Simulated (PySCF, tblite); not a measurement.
# C4H5BF2O2: geometry, infrared bands and NMR shifts

Wanted: the infrared bands and NMR shifts of C4H5BF2O2 (`OB(O)/C=C/C(F)=C\F`), by calculation.

The runs use tblite 0.8.0 and PySCF 2.14.0, with density-fitted response routines of our own; the level of theory stands in each step. All values are computed, except where a source is named. Atoms count from 0, in the outputs and in this text.

## Step 1: The molecule as given

14 atoms, charge 0, multiplicity 1; geometry from: force field or distance geometry start.

Bonds of the start (Å): O0–B1 1.44, B1–O2 1.48, B1–C3 1.57, C3–C4 1.34, C4–C5 1.48, C5–F6 1.36, C5–C7 1.35, C7–F8 1.36, O0–H9 1.00, O2–H10 0.99, C3–H11 1.07, C4–H12 1.09, C7–H13 1.08.

## Step 2: Geometry optimisation with GFN2-xTB

The job: settings as JSON, then the geometry in Å.

```
{"job": {"kind": "relax", "xc": "GFN2-xTB", "basis": "xTB"}, "charge": 0, "multiplicity": 1}
O     -3.149800    -0.589600    -0.908900
B     -1.997100    -0.517100    -0.040700
O     -2.128600    -0.840200     1.392600
C     -0.594500    -0.126600    -0.636200
C      0.503900    -0.068200     0.136600
C      1.808700     0.299900    -0.450000
F      1.917800     0.580500    -1.776700
C      2.916600     0.373400     0.311300
F      2.879200     0.100800     1.639000
H     -3.550800     0.322900    -0.873100
H     -2.351800     0.029000     1.816800
H     -0.549600     0.078000    -1.686100
H      0.435000    -0.283200     1.199700
H      3.860400     0.639800    -0.146400
```

Command:

```sh
$ OMP_NUM_THREADS=1 python probes_run.py task.json out
```

The driver reads the jobs from task.json and runs them one after another.

The program printed:

```text
step      E/eV     max force
  0    -814.09295    2.797
  1    -814.39409    1.695
  2    -814.52405    0.793
  3    -814.55071    0.633
  4    -814.58154    0.383
  5    -814.59925    0.423
  6    -814.64776    0.736
  7    -814.69239    0.760
  8    -814.74700    0.822
  9    -814.83294    0.773
 10    -814.93447    1.113
 11    -815.00259    1.900
 12    -814.80534    3.795
 13    -815.17136    0.864
 14    -815.22095    0.657
 15    -815.30042    0.600
 16    -815.34510    0.635
 17    -815.40009    0.472
 18    -815.43553    0.403
 19    -815.45701    0.392
 20    -815.47808    0.445
 21    -815.49819    0.461
 22    -815.51063    0.582
 23    -815.52253    0.234
 24    -815.53000    0.217
 25    -815.53749    0.190
 26    -815.54280    0.154
 27    -815.54635    0.117
 28    -815.54809    0.095
 29    -815.54913    0.084
 30    -815.55011    0.090
 31    -815.55141    0.096
 32    -815.55304    0.112
 33    -815.55494    0.143
 34    -815.55715    0.141
 35    -815.55981    0.157
 36    -815.56260    0.147
 37    -815.56500    0.103
 38    -815.56699    0.109
 39    -815.56884    0.099
 40    -815.57091    0.132
 41    -815.57320    0.149
 42    -815.57510    0.114
 43    -815.57654    0.121
 44    -815.57786    0.094
 45    -815.57905    0.073
 46    -815.57990    0.061
 47    -815.58042    0.049
 48    -815.58079    0.047
 49    -815.58115    0.045
 50    -815.58154    0.046
 51    -815.58183    0.035
 52    -815.58199    0.026
 53    -815.58208    0.027
 54    -815.58215    0.014
 55    -815.58221    0.018
 56    -815.58225    0.014
 57    -815.58228    0.013
 58    -815.58230    0.013
 59    -815.58233    0.012
 60    -815.58235    0.011
 61    -815.58237    0.011
 62    -815.58239    0.012
 63    -815.58242    0.012
 64    -815.58245    0.010
 65    -815.58246    0.009
```

The steps of the relaxation: (not every step is listed)

```
step  energy from step 0 (eV)  largest force (eV/Å)
   0                   0.0000                2.7971
   1                  -0.3011                1.6948
   2                  -0.4311                0.7932
   3                  -0.4578                0.6331
   4                  -0.4886                0.3827
   5                  -0.5063                0.4233
   6                  -0.5548                0.7358
   7                  -0.5994                0.7604
   8                  -0.6540                0.8216
  13                  -1.0784                0.8637
  18                  -1.3426                0.4035
  23                  -1.4296                0.2344
  28                  -1.4551                0.0945
  33                  -1.4620                0.1431
  38                  -1.4740                0.1086
  43                  -1.4836                0.1207
  48                  -1.4878                0.0468
  53                  -1.4891                0.0269
  58                  -1.4894                0.0130
  60                  -1.4894                0.0107
  61                  -1.4894                0.0108
  62                  -1.4894                0.0119
  63                  -1.4895                0.0124
  64                  -1.4895                0.0103
  65                  -1.4895                0.0091
```

Distances of close pairs at the start and the end, largest changes first:

```
  bond  before (Å)  after (Å)  change (Å)
 B1–O2       1.475      1.356      -0.120
 O0–B1       1.445      1.355      -0.090
 O0–H9       0.997      0.958      -0.040
O2–H10       0.993      0.958      -0.035
 C4–C5       1.477      1.443      -0.034
 C7–F8       1.356      1.338      -0.018
C3–H11       1.071      1.082      +0.012
 C5–C7       1.346      1.336      -0.010
```

The end geometry stands in the next job.

## Step 3: Harmonic vibrations with GFN2-xTB

The job: settings as JSON, then the geometry in Å.

```
{"job": {"kind": "ir", "xc": "GFN2-xTB", "basis": "xTB"}, "charge": 0, "multiplicity": 1}
O     -3.034012    -0.172749    -0.892329
B     -1.987089    -0.208796    -0.033260
O     -2.105663    -0.415396     1.301229
C     -0.552822     0.001996    -0.630925
C      0.561845     0.033740     0.109289
C      1.888419     0.231813    -0.424093
F      1.999631     0.356701    -1.764946
C      3.027719     0.309375     0.269110
F      3.042193     0.202869     1.603156
H     -3.910807    -0.302627    -0.529484
H     -2.987839    -0.544811     1.650536
H     -0.462951     0.132881    -1.701442
H      0.515244    -0.087410     1.181454
H      4.005454     0.461941    -0.160460
```

The program printed:

```text
mode    cm-1     km/mol
  1      31.4      0.07
  2      77.6      2.81
  3     111.5      6.55
  4     139.4      2.14
  5     178.2      2.66
  6     219.3      1.18
  7     293.1     14.02
  8     371.1     25.44
  9     437.3     13.30
 10     444.2     17.76
 11     510.1      7.97
 12     522.4      2.72
 13     569.1     58.03
 14     578.3      0.52
 15     601.1    344.81
 16     744.9      5.62
 17     801.4     10.85
 18     819.1      7.91
 19     877.8     11.66
 20     918.7    264.63
 21     956.9     79.90
 22    1017.5     28.66
 23    1123.8    217.81
 24    1164.8     81.99
 25    1196.6      9.19
 26    1253.4    257.50
 27    1267.5    279.04
 28    1295.3    280.46
 29    1306.9     39.40
 30    1631.0     42.57
 31    1674.2     13.62
 32    3068.6     11.32
 33    3095.5     11.08
 34    3102.4     12.77
 35    3607.7      2.08
 36    3611.5      7.05
```

The strongest bands and the atoms that carry them (share of the mass-weighted mode):

```
cm⁻¹  km/mol                                atoms
 601   344.8  B1 38 %, H9 19 %, H10 14 %, O0 10 %
 919   264.6                    H10 44 %, H9 42 %
 957    79.9  H10 27 %, H9 25 %, O0 20 %, O2 19 %
1124   217.8           C7 37 %, F8 32 %, H13 16 %
1165    82.0          H13 35 %, H11 16 %, C5 16 %
1253   257.5           H12 40 %, B1 26 %, C5 13 %
1268   279.0                     B1 66 %, O2 12 %
1295   280.5           B1 31 %, H11 25 %, C5 11 %
```

## Step 4: Shielding tensors: PBE0/pcSseg-1

Settings changed since step 3:

```diff
@@ -1,2 +1,2 @@
-{"job": {"kind": "ir", "xc": "GFN2-xTB", "basis": "xTB"}, "charge": 0, "multiplicity": 1}
+{"job": {"kind": "nmr", "xc": "PBE0", "basis": "pcSseg-1"}, "charge": 0, "multiplicity": 1}
 O     -3.034012    -0.172749    -0.892329
```

Level: GIAO PBE0/pcSseg-1 NMR shielding, non-relativistic, gas phase.

The program printed:

```text
coarse grid: 12880 points
cycle   1  E = -529.5928997555  dE =  1.444e+00  |g| = 1.026e+00  |ddm| = 3.404e+00
cycle   2  E = -529.3738060610  dE =  2.191e-01  |g| = 1.487e+00  |ddm| = 1.728e+00
cycle   3  E = -529.7775825268  dE = -4.038e-01  |g| = 1.578e-01  |ddm| = 1.147e+00
cycle   4  E = -529.7821356386  dE = -4.553e-03  |g| = 8.810e-02  |ddm| = 1.924e-01
cycle   5  E = -529.7839378523  dE = -1.802e-03  |g| = 1.557e-02  |ddm| = 7.521e-02
cycle   6  E = -529.7839891103  dE = -5.126e-05  |g| = 5.729e-03  |ddm| = 1.676e-02
cycle   7  E = -529.7839959996  dE = -6.889e-06  |g| = 1.565e-03  |ddm| = 5.856e-03
final grid: 128528 points
cycle   8  E = -529.8667876410  dE = -5.018e-05  |g| = 9.184e-03  |ddm| = 3.033e-02
cycle   9  E = -529.8667708069  dE =  1.683e-05  |g| = 1.348e-02  |ddm| = 1.722e-02
cycle  10  E = -529.8668049986  dE = -3.419e-05  |g| = 1.203e-03  |ddm| = 1.027e-02
cycle  11  E = -529.8668052852  dE = -2.866e-07  |g| = 3.801e-04  |ddm| = 1.204e-03
cycle  12  E = -529.8668053140  dE = -2.883e-08  |g| = 1.464e-04  |ddm| = 3.984e-04
cycle  13  E = -529.8668053187  dE = -4.652e-09  |g| = 2.372e-05  |ddm| = 1.292e-04
cycle  14  E = -529.8668053188  dE = -1.039e-10  |g| = 1.174e-05  |ddm| = 2.808e-05
converged SCF energy = -529.8668053188

GIAO shielding tensors (ppm)
atom      isotropic    diamagn.    paramagn.     s11        s22        s33       span
  0 O      215.231     383.265    -168.035    130.874    255.253    259.565    128.692
  1 B       76.283     194.717    -118.434     63.515     73.059     92.274     28.759
  2 O      225.523     387.981    -162.458    140.801    266.545    269.222    128.421
  3 C       56.834     255.371    -198.537    -44.997     33.435    182.065    227.062
  4 C       46.700     258.263    -211.563    -77.332     55.931    161.501    238.833
  5 C       23.667     250.253    -226.586    -56.695     46.153     81.544    138.239
  6 F      352.768     474.907    -122.139    284.167    359.668    414.469    130.303
  7 C       34.899     246.071    -211.172    -31.299     52.188     83.807    115.106
  8 F      345.240     475.507    -130.266    281.604    317.195    436.922    155.318
  9 H       28.249      29.298      -1.049     22.749     24.031     37.966     15.216
 10 H       28.448      30.399      -1.951     22.869     23.980     38.495     15.626
 11 H       25.455      32.111      -6.657     22.380     23.412     30.572      8.191
 12 H       24.181      33.712      -9.530     21.306     21.360     29.877      8.571
 13 H       24.213      26.759      -2.546     21.831     23.437     27.370      5.538
```

Wall time 22 s (1 thread of Arm Neoverse V2, shared host); peak memory 0.79 GiB.

Shifts follow as δ = σ(reference) − σ, with reference shieldings (ppm) from runs at the same level and on the same kind of geometry: 1H TMS 31.72, 13C TMS 186.9, 19F CFCl3 170.9, 17O H2O 336.1, 11B BF3·OEt2 100.1. The references are single molecules in the gas phase, so shifts against H2O, NH3, PH3, H3PO4 or CFCl3 are not on the usual liquid scales and can be off by tens of ppm. Atoms listed in one row are averaged.

```
  atoms                        environment  σ (ppm)  δ (ppm)  δ scaled to CDCl3
     C5    fully substituted alkene carbon     23.7    163.3              157.4
     C7                          alkene CH     34.9    152.0              146.5
     C4                          alkene CH     46.7    140.2              134.9
     C3                          alkene CH     56.8    130.1              125.1
    H12           hydrogen on an alkene CH    24.18     7.54               7.21
    H13           hydrogen on an alkene CH    24.21     7.50               7.18
    H11           hydrogen on an alkene CH    25.45     6.26               6.01
H9, H10  hydrogen on an oxygen bonded to B    28.35     3.37                  –
 O0, O2              oxygen bonded to B, H    220.4    115.7                  –
     B1             boron bonded to C, 2 O     76.3     23.8                  –
     F8                   vinylic fluorine    345.2   -174.3                  –
     F6                   vinylic fluorine    352.8   -181.8                  –
```

The scaled column applies a straight-line fit of computed shieldings to shifts measured in CDCl3, and one for carbons that bear F (root-mean-square error 0.16 ppm for H, 1.9 ppm for C).

Charges from the same density, by scheme (e):

```
 atoms  Mulliken    IAO  Hirshfeld  ESP fit
O0, O2     -0.41  -0.54      -0.25    -0.70
    B1      0.56   0.49       0.24     0.66
    C3     -0.28  -0.29      -0.12    -0.33
    C4     -0.19  -0.14      -0.05    -0.10
    C5      0.20   0.24       0.06     0.15
    F6     -0.28  -0.27      -0.07    -0.17
    C7      0.23   0.10       0.02    -0.09
    F8     -0.27  -0.26      -0.07    -0.12
```

Mayer bond orders: O0–B1 1.24, B1–O2 1.22, B1–C3 0.92, C3–C4 1.79, C4–C5 1.06, C5–F6 0.95, C5–C7 1.74, C7–F8 0.96.

## Step 5: Summary of results

```
                                                               quantity                           value
                              strongest single infrared mode (GFN2-xTB)            601 cm⁻¹, 345 km/mol
                                           zero-point energy (GFN2-xTB)                   56.6 kcal/mol
                                 13C shifts against TMS (PBE0/pcSseg-1)  163.3, 152.0, 140.2, 130.1 ppm
 1H shifts against TMS (PBE0/pcSseg-1, means over atoms taken as alike)      7.54, 7.50, 6.26, 3.37 ppm
17O shifts against H2O (PBE0/pcSseg-1, means over atoms taken as alike)                       115.7 ppm
                            11B shifts against BF3·OEt2 (PBE0/pcSseg-1)                        23.8 ppm
                               19F shifts against CFCl3 (PBE0/pcSseg-1)              -174.3, -181.8 ppm
```

In words: Over 65 steps the energy fell by 1.490 eV; of the close pairs, B1–O2 changed most, 1.475 to 1.356 Å. All 36 modes are real, so the xTB geometry is a minimum. The strongest single mode, at 601 cm⁻¹, is spread over several atoms, B1, H9, H10, O0 among them. GFN2-xTB is a fitted tight-binding method: band positions and strengths are rough. Its intensities can rank the bands wrongly.
